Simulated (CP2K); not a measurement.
# GFN2-xTB run of C3H8B (SMILES [BH]C(C)C)

What is the energy difference between two shapes of C3H8B at GFN2-xTB? 

Program for the calculation: CP2K 2026.2.

3 further runs of the same task are left out: 3 set aside as unsound or not needed.

## Step 1: The molecule

C3H8B has 12 atoms, charge 0, and is taken as a doublet. SMILES: `[BH]C(C)C`. Geometry: relaxed at GFN2-xTB. This is one conformer, not always the lowest.

Bond lengths: B1–C2 1.557 Å, C2–C3 1.537 Å, C2–C4 1.542 Å, B1–H5 1.165 Å, C2–H6 1.104 Å, C3–H7 1.088 Å, C3–H8 1.089 Å, C3–H9 1.087 Å, C4–H10 1.088 Å, C4–H11 1.088 Å, C4–H12 1.089 Å. Some angles: B1–C2–C3 116.8°, B1–C2–C4 113.9°, C3–C2–C4 109.1°, B1–C2–H6 102.7°, C3–C2–H6 106.7°, C4–C2–H6 106.8°, C2–B1–H5 126.3°, C2–C3–H7 110.2°, C2–C3–H8 111.0°, C2–C3–H9 110.8°.

## Step 2: The energy at GFN2-xTB

calc.inp

```
&GLOBAL
    PROJECT calc
    RUN_TYPE ENERGY
    PRINT_LEVEL MEDIUM
&END GLOBAL

&FORCE_EVAL
    METHOD Quickstep
    &DFT
        CHARGE 0
        MULTIPLICITY 2
        UNRESTRICTED_KOHN_SHAM T
        &QS
            METHOD XTB
            EPS_DEFAULT 1.0E-10
            &XTB
                GFN_TYPE TBLITE
                &TBLITE
                    METHOD GFN2
                &END TBLITE
                CHECK_ATOMIC_CHARGES F
            &END XTB
        &END QS
        &POISSON
            PERIODIC NONE
            POISSON_SOLVER ANALYTIC
        &END POISSON
        &SCF
            SCF_GUESS ATOMIC
            EPS_SCF 1.0E-06
            MAX_SCF 150
            ADDED_MOS 8
            &DIAGONALIZATION
                ALGORITHM STANDARD
            &END DIAGONALIZATION
            &MIXING
                METHOD DIRECT_P_MIXING
                ALPHA 0.4
            &END MIXING
            &SMEAR ON
                METHOD FERMI_DIRAC
                ELECTRONIC_TEMPERATURE [K] 300
            &END SMEAR
        &END SCF
        &PRINT
            &MOMENTS
                PERIODIC F
                REFERENCE COM
                MAX_MOMENT 1
            &END MOMENTS
            &MO ON
                ENERGIES T
                OCCUPATION_NUMBERS T
                NDIGITS 6
                &EACH
                    QS_SCF 0
                &END EACH
                ADD_LAST NUMERIC
            &END MO
            &HIRSHFELD OFF
            &END HIRSHFELD
        &END PRINT
    &END DFT
    &SUBSYS
        &CELL
            ABC [angstrom] 11.3 11.2 12
            PERIODIC NONE
        &END CELL
        &COORD
            B     -1.410160     1.139800    -0.187580
            C     -0.072300     0.416150     0.147340
            C     -0.113900    -0.629970     1.272110
            C      0.632430    -0.192360    -1.081250
            H     -1.642480     1.747900    -1.153770
            H      0.567900     1.241390     0.505370
            H     -0.714020    -1.485140     0.967720
            H      0.887740    -0.986750     1.509560
            H     -0.551540    -0.210000     2.174660
            H      0.744140     0.547210    -1.870780
            H      0.051470    -1.025460    -1.471750
            H      1.620710    -0.562780    -0.811620
        &END COORD
        &TOPOLOGY
            &CENTER_COORDINATES
            &END CENTER_COORDINATES
        &END TOPOLOGY
    &END SUBSYS
&END FORCE_EVAL
```

Launch:

```
$ OMP_NUM_THREADS=1 cp2k.psmp -i calc.inp -o calc.out
```

Output:

```text
CP2K| version string:                                       CP2K version 2026.2
[...]
 GLOBAL| Method name                                                        CP2K
[...]
 GLOBAL| Run type                                                         ENERGY
[...]
                             - Atoms:                                         12
[...]
                             - Spherical basis functions:                     24
[...]
 Number of electrons:                                                         12
[...]
  *** SCF run converged in    14 steps ***
[...]
  Fermi energy:                                                -0.27811376227383
[...]
 TB_DIPOLE| Moment [Debye]         -0.18850553       0.07114155       0.43954217
 TB_DIPOLE| Derivative [a.u.]       0.00000000       0.00000000       0.00000000
[...]
 ENERGY| Total FORCE_EVAL ( QS ) energy [hartree]            -11.628611320847860
[...]
```

Run time: 0.47 s. Hardware: 1 thread of Arm Neoverse N1, shared host; peak memory 0.14 GiB.

## Step 3: The distorted shape

mol.inp

```
&GLOBAL
    PROJECT_NAME mol
    RUN_TYPE ENERGY
    PRINT_LEVEL MEDIUM
&END GLOBAL
&FORCE_EVAL
    METHOD QUICKSTEP
    &DFT
        CHARGE 0
        MULTIPLICITY 2
        LSD T
        &QS
            METHOD XTB
            EPS_DEFAULT 1.0E-10
            &XTB
                GFN_TYPE TBLITE
                &TBLITE
                    METHOD GFN2
                &END TBLITE
                CHECK_ATOMIC_CHARGES F
            &END XTB
        &END QS
        &POISSON
            PERIODIC NONE
            POISSON_SOLVER ANALYTIC
        &END POISSON
        &SCF
            SCF_GUESS ATOMIC
            EPS_SCF 1.0E-06
            MAX_SCF 150
            ADDED_MOS 8
            &DIAGONALIZATION
                ALGORITHM STANDARD
            &END DIAGONALIZATION
            &MIXING
                METHOD DIRECT_P_MIXING
                ALPHA 0.4
            &END MIXING
            &SMEAR ON
                METHOD FERMI_DIRAC
                ELECTRONIC_TEMPERATURE [K] 300
            &END SMEAR
        &END SCF
        &PRINT
            &MOMENTS
                PERIODIC F
                REFERENCE COM
                MAX_MOMENT 1
            &END MOMENTS
            &MO ON
                ENERGIES T
                OCCUPATION_NUMBERS T
                NDIGITS 6
                &EACH
                    QS_SCF 0
                &END EACH
                ADD_LAST NUMERIC
            &END MO
            &HIRSHFELD OFF
            &END HIRSHFELD
        &END PRINT
    &END DFT
    &SUBSYS
        &CELL
            ABC [angstrom] 11.1 11.3 11.9
            PERIODIC NONE
        &END CELL
        &COORD
            B     -1.446264     1.171867    -0.117526
            C     -0.060148     0.450445     0.163044
            C     -0.125671    -0.617274     1.275709
            C      0.599906    -0.279120    -1.132373
            H     -1.604954     1.781471    -1.122780
            H      0.624382     1.295032     0.548176
            H     -0.712326    -1.488592     0.959498
            H      0.835631    -1.090681     1.512649
            H     -0.509211    -0.143057     2.117404
            H      0.759690     0.592826    -1.811734
            H      0.070820    -1.006715    -1.442435
            H      1.543691    -0.533616    -0.783703
        &END COORD
        &TOPOLOGY
            &CENTER_COORDINATES
            &END CENTER_COORDINATES
        &END TOPOLOGY
    &END SUBSYS
&END FORCE_EVAL
```

Launch:

```
$ OMP_NUM_THREADS=1 cp2k.psmp mol.inp > mol.out
```

Output:

```text
CP2K| version string:                                       CP2K version 2026.2
[...]
 GLOBAL| Method name                                                        CP2K
[...]
 GLOBAL| Run type                                                         ENERGY
[...]
                             - Atoms:                                         12
[...]
                             - Spherical basis functions:                     24
[...]
 Number of electrons:                                                         12
[...]
  *** SCF run converged in    15 steps ***
[...]
  Fermi energy:                                                -0.28552833801060
[...]
 TB_DIPOLE| Moment [Debye]         -0.28862520      -0.07382125       0.38942232
 TB_DIPOLE| Derivative [a.u.]       0.00000000       0.00000000       0.00000000
[...]
 ENERGY| Total FORCE_EVAL ( QS ) energy [hartree]            -11.598170226493023
[...]
```

Wall time 0.47 s (1 thread of Arm Neoverse N1, shared host); peak memory 0.14 GiB.

## Step 4: Results

At GFN2-xTB:

```
                                                  quantity         value
                                 first shape: total energy  -11.62861 Eh
    first shape: dipole moment (from atomic charges alone)        0.48 D
           first shape: HOMO energy (highest over α and β)      -8.09 eV
            first shape: LUMO energy (lowest over α and β)      -7.04 eV
                             distorted shape: total energy  -11.59817 Eh
distorted shape: dipole moment (from atomic charges alone)        0.49 D
       distorted shape: HOMO energy (highest over α and β)      -8.31 eV
        distorted shape: LUMO energy (lowest over α and β)      -7.22 eV
                    energy change with the atoms displaced      0.828 eV
```

With the atoms displaced the energy rises by 0.83 eV (19.1 kcal/mol). The dipole (first shape) comes from point charges on the atoms alone, without atomic dipoles, so it is partial. The dipole (distorted shape) comes from point charges on the atoms alone, without atomic dipoles, so it is partial.
